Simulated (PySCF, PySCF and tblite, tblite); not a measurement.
# C4H9BO2: conformers and averaged spectra, part 2 of 3

PySCF and tblite. Atoms count from 0. Earlier steps stand in the parts before.

## (8) Shieldings, conformer 3: KT2/pcSseg-1 in acetonitrile

Job settings and geometry (Å):

```
{"job": {"xc": "KT2", "basis": "pcSseg-1", "solvent": "acetonitrile", "kind": "nmr", "pop": false}, "charge": 0, "multiplicity": 1}
C      2.492117     0.057940    -0.008951
C      1.356753     0.666480    -0.842288
B     -0.072004     0.230379    -0.305536
O     -0.770551     0.914973     0.648430
C     -1.982417     0.239488     0.911543
C     -1.959219    -0.991086    -0.026845
O     -0.736389    -0.887192    -0.725411
H      2.414222     0.378201     1.026948
H      3.458959     0.371758    -0.396620
H      2.443322    -1.027630    -0.039028
H      1.451228     1.752285    -0.815838
H      1.479945     0.350691    -1.878471
H     -2.009623    -0.042014     1.968628
H     -2.817787     0.912745     0.696433
H     -2.781918    -0.981562    -0.748318
H     -1.974236    -1.936512     0.523916
```

The log of the run:

```text
coarse grid: 13184 points
cycle   1  E = -338.3636830202  dE =  8.160e-01  |g| = 9.709e-01  |ddm| = 3.440e+00
cycle   2  E = -337.9903902531  dE =  3.733e-01  |g| = 1.676e+00  |ddm| = 2.025e+00
cycle   3  E = -338.5421429535  dE = -5.518e-01  |g| = 1.553e-01  |ddm| = 1.446e+00
cycle   4  E = -338.5467238517  dE = -4.581e-03  |g| = 6.278e-02  |ddm| = 1.477e-01
cycle   5  E = -338.5476837014  dE = -9.598e-04  |g| = 1.097e-02  |ddm| = 5.325e-02
cycle   6  E = -338.5477103959  dE = -2.669e-05  |g| = 3.480e-03  |ddm| = 1.082e-02
cycle   7  E = -338.5477132349  dE = -2.839e-06  |g| = 8.971e-04  |ddm| = 3.236e-03
final grid: 126808 points
cycle   8  E = -338.6235925616  dE = -2.541e-04  |g| = 1.272e-02  |ddm| = 4.532e-02
cycle   9  E = -338.6235596637  dE =  3.290e-05  |g| = 1.728e-02  |ddm| = 2.376e-02
cycle  10  E = -338.6236293995  dE = -6.974e-05  |g| = 1.845e-03  |ddm| = 1.393e-02
cycle  11  E = -338.6236300184  dE = -6.189e-07  |g| = 6.018e-04  |ddm| = 1.351e-03
cycle  12  E = -338.6236300863  dE = -6.791e-08  |g| = 1.728e-04  |ddm| = 4.604e-04
cycle  13  E = -338.6236300925  dE = -6.156e-09  |g| = 5.677e-05  |ddm| = 1.805e-04
cycle  14  E = -338.6236300930  dE = -4.959e-10  |g| = 2.622e-05  |ddm| = 4.699e-05
converged SCF energy = -338.6236300930

GIAO shielding tensors (ppm)
atom      isotropic    diamagn.    paramagn.     s11        s22        s33       span
  0 C      174.212     247.895     -73.683    167.745    168.072    186.820     19.074
  1 C      178.974     253.446     -74.472    170.877    179.660    186.385     15.508
  2 B       69.747     199.065    -129.318     50.286     76.919     82.035     31.749
  3 O      202.567     398.039    -195.472     76.190    250.012    281.500    205.311
  4 C      115.155     248.487    -133.332     78.447    102.264    164.754     86.307
  5 C      115.162     248.493    -133.332     78.471    102.263    164.750     86.279
  6 O      202.530     398.031    -195.501     76.200    249.945    281.445    205.245
  7 H       30.672      30.983      -0.311     26.148     29.486     36.381     10.233
  8 H       30.349      27.789       2.561     25.780     27.734     37.534     11.754
  9 H       30.672      30.982      -0.310     26.151     29.482     36.384     10.233
 10 H       30.700      31.731      -1.031     26.554     29.058     36.488      9.935
 11 H       30.697      31.733      -1.036     26.547     29.062     36.483      9.936
 12 H       26.958      29.294      -2.337     23.174     25.299     32.401      9.227
 13 H       26.949      28.430      -1.482     23.038     25.294     32.514      9.476
 14 H       26.949      28.431      -1.482     23.038     25.293     32.515      9.477
 15 H       26.958      29.293      -2.335     23.177     25.298     32.399      9.222
```

Run time: 24 s. Hardware: 1 thread of Arm Neoverse N1, shared host; peak memory 0.85 GiB.

This run: HOMO -6.45 eV, LUMO 0.04 eV; dipole 2.20 D.

## (9) Single-point energy, conformer 3: PBE0/def2-SVP in acetonitrile

The job, as its differences from that of step 8:

```diff
@@ -1,2 +1,2 @@
-{"job": {"xc": "KT2", "basis": "pcSseg-1", "solvent": "acetonitrile", "kind": "nmr", "pop": false}, "charge": 0, "multiplicity": 1}
+{"job": {"xc": "PBE0", "basis": "def2-SVP", "solvent": "acetonitrile", "kind": "sp"}, "charge": 0, "multiplicity": 1}
 C      2.492117     0.057940    -0.008951
```

The log of the run:

```text
coarse grid: 13184 points
cycle   1  E = -332.4464226848  dE =  8.844e-01  |g| = 7.415e-01  |ddm| = 4.043e+00
cycle   2  E = -332.3653785922  dE =  8.104e-02  |g| = 1.002e+00  |ddm| = 1.412e+00
cycle   3  E = -332.5531346801  dE = -1.878e-01  |g| = 6.976e-02  |ddm| = 8.296e-01
cycle   4  E = -332.5540341991  dE = -8.995e-04  |g| = 2.852e-02  |ddm| = 7.620e-02
cycle   5  E = -332.5542360074  dE = -2.018e-04  |g| = 4.801e-03  |ddm| = 2.833e-02
cycle   6  E = -332.5542413903  dE = -5.383e-06  |g| = 1.016e-03  |ddm| = 5.007e-03
final grid: 126808 points
cycle   7  E = -332.6147713528  dE = -3.221e-05  |g| = 1.084e-02  |ddm| = 2.887e-02
cycle   8  E = -332.6147516275  dE =  1.973e-05  |g| = 1.492e-02  |ddm| = 1.868e-02
cycle   9  E = -332.6147962906  dE = -4.466e-05  |g| = 9.557e-04  |ddm| = 1.076e-02
cycle  10  E = -332.6147964934  dE = -2.028e-07  |g| = 1.359e-04  |ddm| = 9.622e-04
cycle  11  E = -332.6147964974  dE = -3.950e-09  |g| = 3.267e-05  |ddm| = 1.415e-04
cycle  12  E = -332.6147964976  dE = -2.512e-10  |g| = 1.175e-05  |ddm| = 4.522e-05
converged SCF energy = -332.6147964976
```

It took 11 s on 1 thread of Arm Neoverse N1, shared host; peak memory 0.72 GiB.

This run: HOMO -7.77 eV, LUMO 1.30 eV; dipole 2.24 D.

## (10) Couplings, conformer 1: B3LYP/pcSseg-1+pcJ-1

Job settings and geometry (Å):

```
{"job": {"xc": "B3LYP", "basis": {"default": "pcSseg-1", "H": "pcJ-1", "B": "pcJ-1"}, "nuclei": ["H", "F", "P", "Si", "B"], "kind": "j"}, "charge": 0, "multiplicity": 1}
C      2.481954     0.373766    -0.150382
C      1.521614    -0.793747     0.096133
B     -0.003002    -0.354099     0.112450
O     -0.997440    -1.022040    -0.545111
C     -2.228950    -0.371774    -0.308774
C     -1.872173     0.827371     0.602413
O     -0.476853     0.731762     0.793547
H      3.515788     0.039378    -0.095102
H      2.324081     1.150214     0.592905
H      2.311598     0.804172    -1.134061
H      1.682123    -1.562369    -0.660223
H      1.770115    -1.245144     1.059175
H     -2.653533    -0.056691    -1.266745
H     -2.913831    -1.074932     0.174838
H     -2.367724     0.773168     1.576567
H     -2.101365     1.789908     0.134798
```

The log of the run:

```text
coarse grid: 13184 points
cycle   1  E = -333.0069230447  dE =  8.899e-01  |g| = 8.971e-01  |ddm| = 3.085e+00
cycle   2  E = -332.8211202230  dE =  1.858e-01  |g| = 1.354e+00  |ddm| = 1.586e+00
cycle   3  E = -333.1545335225  dE = -3.334e-01  |g| = 1.052e-01  |ddm| = 1.043e+00
cycle   4  E = -333.1564106931  dE = -1.877e-03  |g| = 4.413e-02  |ddm| = 8.899e-02
cycle   5  E = -333.1568761948  dE = -4.655e-04  |g| = 7.329e-03  |ddm| = 3.485e-02
cycle   6  E = -333.1568873882  dE = -1.119e-05  |g| = 1.760e-03  |ddm| = 6.026e-03
cycle   7  E = -333.1568880926  dE = -7.044e-07  |g| = 3.185e-04  |ddm| = 1.454e-03
final grid: 126808 points
cycle   8  E = -333.2312640230  dE = -6.223e-05  |g| = 6.868e-03  |ddm| = 1.958e-02
cycle   9  E = -333.2312579853  dE =  6.038e-06  |g| = 8.542e-03  |ddm| = 1.035e-02
cycle  10  E = -333.2312750004  dE = -1.702e-05  |g| = 8.828e-04  |ddm| = 5.738e-03
cycle  11  E = -333.2312751117  dE = -1.114e-07  |g| = 3.626e-04  |ddm| = 7.616e-04
cycle  12  E = -333.2312751344  dE = -2.266e-08  |g| = 3.937e-05  |ddm| = 2.237e-04
cycle  13  E = -333.2312751347  dE = -3.015e-10  |g| = 1.524e-05  |ddm| = 4.105e-05
converged SCF energy = -333.2312751347

Indirect spin-spin couplings (Hz)
  i      j    bonds     total        FC       PSO       DSO        SD
  2 B    7 H    3     10.573    10.563     0.339    -0.350     0.021
  2 B    8 H    3      2.657     2.731    -0.309     0.248    -0.014
  2 B    9 H    3      1.894     1.855    -0.203     0.256    -0.013
  2 B   10 H    2     -6.847    -6.759    -0.312     0.156     0.068
  2 B   11 H    2     -6.578    -6.771    -0.162     0.206     0.149
  2 B   12 H    3      1.938     2.171     0.334    -0.528    -0.040
  2 B   13 H    3      1.918     2.151     0.331    -0.525    -0.040
  2 B   14 H    3      2.050     2.281     0.334    -0.526    -0.039
  2 B   15 H    3      1.846     2.079     0.330    -0.523    -0.040
  7 H    8 H    2    -12.898   -12.720     2.567    -2.745         -
  7 H    9 H    2    -12.975   -12.803     2.569    -2.741         -
  7 H   10 H    3      3.859     4.011     0.395    -0.548         -
  7 H   11 H    3      6.334     6.462     0.260    -0.388         -
  7 H   13 H    6     -0.201    -0.052     0.856    -1.006         -
  8 H    9 H    2    -13.711   -13.562     2.429    -2.578         -
  8 H   10 H    3     16.241    16.645     2.399    -2.802         -
  8 H   11 H    3      3.492     3.620     0.372    -0.500         -
  8 H   13 H    6     -0.155    -0.005     0.816    -0.966         -
  9 H   10 H    3      4.323     4.450     0.321    -0.448         -
  9 H   11 H    3     16.423    16.837     2.403    -2.817         -
  9 H   13 H    6     -0.157    -0.011     0.819    -0.965         -
  9 H   14 H    6     -0.158    -0.008     0.834    -0.984         -
 10 H   11 H    2    -16.028   -16.028     2.124    -2.124         -
 10 H   14 H    5     -0.245    -0.048     1.103    -1.300         -
 11 H   13 H    5      0.406     0.534     0.622    -0.751         -
 11 H   15 H    5      0.271     0.459     1.115    -1.304         -
 12 H   13 H    2     -8.809    -8.653     2.086    -2.242         -
 12 H   14 H    3      7.152     7.518     1.716    -2.081         -
 12 H   15 H    3     11.090    11.051    -0.404     0.444         -
 13 H   14 H    3     11.180    11.141    -0.399     0.439         -
 13 H   15 H    3      7.262     7.628     1.723    -2.089         -
 14 H   15 H    2     -8.778    -8.622     2.076    -2.232         -
```

Wall time 56 s (1 thread of Arm Neoverse N1, shared host); peak memory 1.1 GiB.

Key values: HOMO -7.69 eV, LUMO 0.84 eV; dipole 1.96 D.

## (11) Couplings, conformer 2: B3LYP/pcSseg-1+pcJ-1

Job settings and geometry (Å):

```
{"job": {"xc": "B3LYP", "basis": {"default": "pcSseg-1", "H": "pcJ-1", "B": "pcJ-1"}, "nuclei": ["H", "F", "P", "Si", "B"], "kind": "j"}, "charge": 0, "multiplicity": 1}
C      2.498950     0.384821    -0.113504
C      1.518696    -0.652776     0.436749
B     -0.004514    -0.307858     0.159074
O     -0.475848     0.950151    -0.087537
C     -1.875238     0.896782    -0.263916
C     -2.238185    -0.597340    -0.088828
O     -1.005612    -1.239782     0.162596
H      2.260917     1.369590     0.278330
H      2.434902     0.429637    -1.197498
H      3.521058     0.133989     0.162675
H      1.758190    -1.635043     0.026963
H      1.664142    -0.733654     1.516733
H     -2.351927     1.533052     0.488049
H     -2.121738     1.272280    -1.261804
H     -2.684978    -1.027320    -0.990275
H     -2.906413    -0.767587     0.760783
```

The log of the run:

```text
coarse grid: 13184 points
cycle   1  E = -333.0063931049  dE =  8.919e-01  |g| = 8.979e-01  |ddm| = 3.083e+00
cycle   2  E = -332.8202624502  dE =  1.861e-01  |g| = 1.355e+00  |ddm| = 1.584e+00
cycle   3  E = -333.1543288610  dE = -3.341e-01  |g| = 1.056e-01  |ddm| = 1.040e+00
cycle   4  E = -333.1562233602  dE = -1.894e-03  |g| = 4.404e-02  |ddm| = 8.895e-02
cycle   5  E = -333.1566854011  dE = -4.620e-04  |g| = 7.387e-03  |ddm| = 3.471e-02
cycle   6  E = -333.1566961729  dE = -1.077e-05  |g| = 2.193e-03  |ddm| = 5.912e-03
cycle   7  E = -333.1566971220  dE = -9.491e-07  |g| = 5.016e-04  |ddm| = 1.620e-03
final grid: 126808 points
cycle   8  E = -333.2315436884  dE = -6.417e-05  |g| = 7.152e-03  |ddm| = 2.160e-02
cycle   9  E = -333.2315368757  dE =  6.813e-06  |g| = 9.004e-03  |ddm| = 1.051e-02
cycle  10  E = -333.2315553808  dE = -1.851e-05  |g| = 9.954e-04  |ddm| = 6.001e-03
cycle  11  E = -333.2315555274  dE = -1.466e-07  |g| = 3.584e-04  |ddm| = 8.017e-04
cycle  12  E = -333.2315555497  dE = -2.229e-08  |g| = 6.044e-05  |ddm| = 2.248e-04
cycle  13  E = -333.2315555502  dE = -4.609e-10  |g| = 3.459e-05  |ddm| = 5.333e-05
cycle  14  E = -333.2315555504  dE = -2.071e-10  |g| = 5.039e-06  |ddm| = 2.287e-05
converged SCF energy = -333.2315555504

Indirect spin-spin couplings (Hz)
  i      j    bonds     total        FC       PSO       DSO        SD
  2 B    7 H    3      2.686     2.780    -0.309     0.231    -0.016
  2 B    8 H    3      1.872     1.877    -0.212     0.221    -0.014
  2 B    9 H    3     10.780    10.787     0.330    -0.353     0.016
  2 B   10 H    2     -6.662    -6.653    -0.267     0.167     0.092
  2 B   11 H    2     -6.582    -6.788    -0.165     0.216     0.156
  2 B   12 H    3      2.037     2.269     0.334    -0.527    -0.039
  2 B   13 H    3      1.858     2.091     0.331    -0.524    -0.040
  2 B   14 H    3      1.911     2.144     0.335    -0.529    -0.040
  2 B   15 H    3      1.896     2.130     0.329    -0.523    -0.040
  7 H    8 H    2    -14.065   -13.929     2.402    -2.538         -
  7 H    9 H    2    -12.762   -12.588     2.567    -2.741         -
  7 H   10 H    3     16.194    16.600     2.400    -2.805         -
  7 H   11 H    3      3.350     3.487     0.398    -0.535         -
  8 H    9 H    2    -12.836   -12.667     2.574    -2.742         -
  8 H   10 H    3      4.376     4.504     0.321    -0.449         -
  8 H   11 H    3     16.148    16.561     2.402    -2.815         -
  9 H   10 H    3      3.700     3.855     0.403    -0.558         -
  9 H   11 H    3      5.877     6.004     0.256    -0.383         -
  9 H   15 H    6     -0.171    -0.025     0.825    -0.971         -
 10 H   11 H    2    -18.133   -18.152     2.075    -2.056         -
 10 H   12 H    5     -0.256    -0.052     1.165    -1.369         -
 10 H   13 H    5      0.259     0.431     0.886    -1.059         -
 10 H   15 H    5      0.177     0.338     0.936    -1.096         -
 11 H   12 H    5      0.312     0.439     0.596    -0.724         -
 11 H   14 H    5      0.256     0.443     1.116    -1.302         -
 11 H   15 H    5      0.304     0.417     0.523    -0.636         -
 12 H   13 H    2     -8.825    -8.669     2.075    -2.231         -
 12 H   14 H    3      7.139     7.504     1.715    -2.080         -
 12 H   15 H    3     11.203    11.163    -0.402     0.442         -
 13 H   14 H    3     11.087    11.047    -0.402     0.441         -
 13 H   15 H    3      7.288     7.654     1.724    -2.091         -
 14 H   15 H    2     -8.743    -8.587     2.088    -2.244         -
```

Run time: 56 s. Hardware: 1 thread of Arm Neoverse N1, shared host; peak memory 1.1 GiB.

This run: HOMO -7.68 eV, LUMO 0.92 eV; dipole 1.97 D.

## (12) Couplings, conformer 3: B3LYP/pcSseg-1+pcJ-1

Job settings and geometry (Å):

```
{"job": {"xc": "B3LYP", "basis": {"default": "pcSseg-1", "H": "pcJ-1", "B": "pcJ-1"}, "nuclei": ["H", "F", "P", "Si", "B"], "kind": "j"}, "charge": 0, "multiplicity": 1}
C      2.492117     0.057940    -0.008951
C      1.356753     0.666480    -0.842288
B     -0.072004     0.230379    -0.305536
O     -0.770551     0.914973     0.648430
C     -1.982417     0.239488     0.911543
C     -1.959219    -0.991086    -0.026845
O     -0.736389    -0.887192    -0.725411
H      2.414222     0.378201     1.026948
H      3.458959     0.371758    -0.396620
H      2.443322    -1.027630    -0.039028
H      1.451228     1.752285    -0.815838
H      1.479945     0.350691    -1.878471
H     -2.009623    -0.042014     1.968628
H     -2.817787     0.912745     0.696433
H     -2.781918    -0.981562    -0.748318
H     -1.974236    -1.936512     0.523916
```

The log of the run:

```text
coarse grid: 13184 points
cycle   1  E = -333.0066218402  dE =  8.886e-01  |g| = 8.965e-01  |ddm| = 3.090e+00
cycle   2  E = -332.8220537589  dE =  1.846e-01  |g| = 1.351e+00  |ddm| = 1.576e+00
cycle   3  E = -333.1538351898  dE = -3.318e-01  |g| = 1.044e-01  |ddm| = 1.035e+00
cycle   4  E = -333.1556783463  dE = -1.843e-03  |g| = 4.419e-02  |ddm| = 8.777e-02
cycle   5  E = -333.1561446122  dE = -4.663e-04  |g| = 7.461e-03  |ddm| = 3.476e-02
cycle   6  E = -333.1561562722  dE = -1.166e-05  |g| = 1.785e-03  |ddm| = 6.181e-03
cycle   7  E = -333.1561570042  dE = -7.320e-07  |g| = 2.862e-04  |ddm| = 1.471e-03
final grid: 126808 points
cycle   8  E = -333.2307924565  dE = -6.263e-05  |g| = 6.504e-03  |ddm| = 2.154e-02
cycle   9  E = -333.2307874070  dE =  5.050e-06  |g| = 7.952e-03  |ddm| = 9.495e-03
cycle  10  E = -333.2308022466  dE = -1.484e-05  |g| = 8.354e-04  |ddm| = 5.389e-03
cycle  11  E = -333.2308023436  dE = -9.697e-08  |g| = 3.755e-04  |ddm| = 7.418e-04
cycle  12  E = -333.2308023677  dE = -2.412e-08  |g| = 4.104e-05  |ddm| = 2.291e-04
cycle  13  E = -333.2308023680  dE = -3.117e-10  |g| = 1.741e-05  |ddm| = 4.290e-05
converged SCF energy = -333.2308023680

Indirect spin-spin couplings (Hz)
  i      j    bonds     total        FC       PSO       DSO        SD
  2 B    7 H    3      2.215     2.185    -0.249     0.289    -0.010
  2 B    8 H    3     10.259    10.226     0.354    -0.346     0.024
  2 B    9 H    3      2.212     2.181    -0.249     0.289    -0.010
  2 B   10 H    2     -6.737    -6.725    -0.265     0.164     0.088
  2 B   11 H    2     -6.739    -6.725    -0.266     0.164     0.088
  2 B   12 H    3      1.930     2.163     0.330    -0.523    -0.040
  2 B   13 H    3      1.978     2.211     0.334    -0.527    -0.040
  2 B   14 H    3      1.974     2.207     0.334    -0.527    -0.040
  2 B   15 H    3      1.933     2.166     0.330    -0.523    -0.040
  7 H    8 H    2    -13.207   -13.026     2.563    -2.743         -
  7 H    9 H    2    -13.183   -13.021     2.463    -2.625         -
  7 H   10 H    3      3.899     4.018     0.332    -0.452         -
  7 H   11 H    3     16.534    16.941     2.404    -2.811         -
  7 H   14 H    6     -0.173    -0.015     0.882    -1.040         -
  8 H    9 H    2    -13.214   -13.034     2.562    -2.743         -
  8 H   10 H    3      5.481     5.618     0.320    -0.457         -
  8 H   11 H    3      5.467     5.605     0.320    -0.457         -
  9 H   10 H    3     16.541    16.949     2.404    -2.811         -
  9 H   11 H    3      3.901     4.020     0.332    -0.452         -
  9 H   13 H    6     -0.173    -0.015     0.882    -1.040         -
 10 H   11 H    2    -13.396   -13.373     2.193    -2.217         -
 10 H   12 H    5      0.154     0.318     0.930    -1.094         -
 10 H   15 H    5     -0.293    -0.088     1.161    -1.366         -
 11 H   12 H    5     -0.293    -0.088     1.161    -1.366         -
 11 H   15 H    5      0.152     0.316     0.929    -1.092         -
 12 H   13 H    2     -8.778    -8.623     2.082    -2.237         -
 12 H   14 H    3      7.227     7.592     1.719    -2.085         -
 12 H   15 H    3     11.197    11.155    -0.406     0.447         -
 13 H   14 H    3     11.125    11.086    -0.399     0.438         -
 13 H   15 H    3      7.216     7.582     1.719    -2.084         -
 14 H   15 H    2     -8.786    -8.630     2.081    -2.237         -
```

Run time: 55 s. Hardware: 1 thread of Arm Neoverse N1, shared host; peak memory 1.1 GiB.

In short: HOMO -7.68 eV, LUMO 0.80 eV; dipole 1.91 D.

(Part 2 of 3 ends here.)
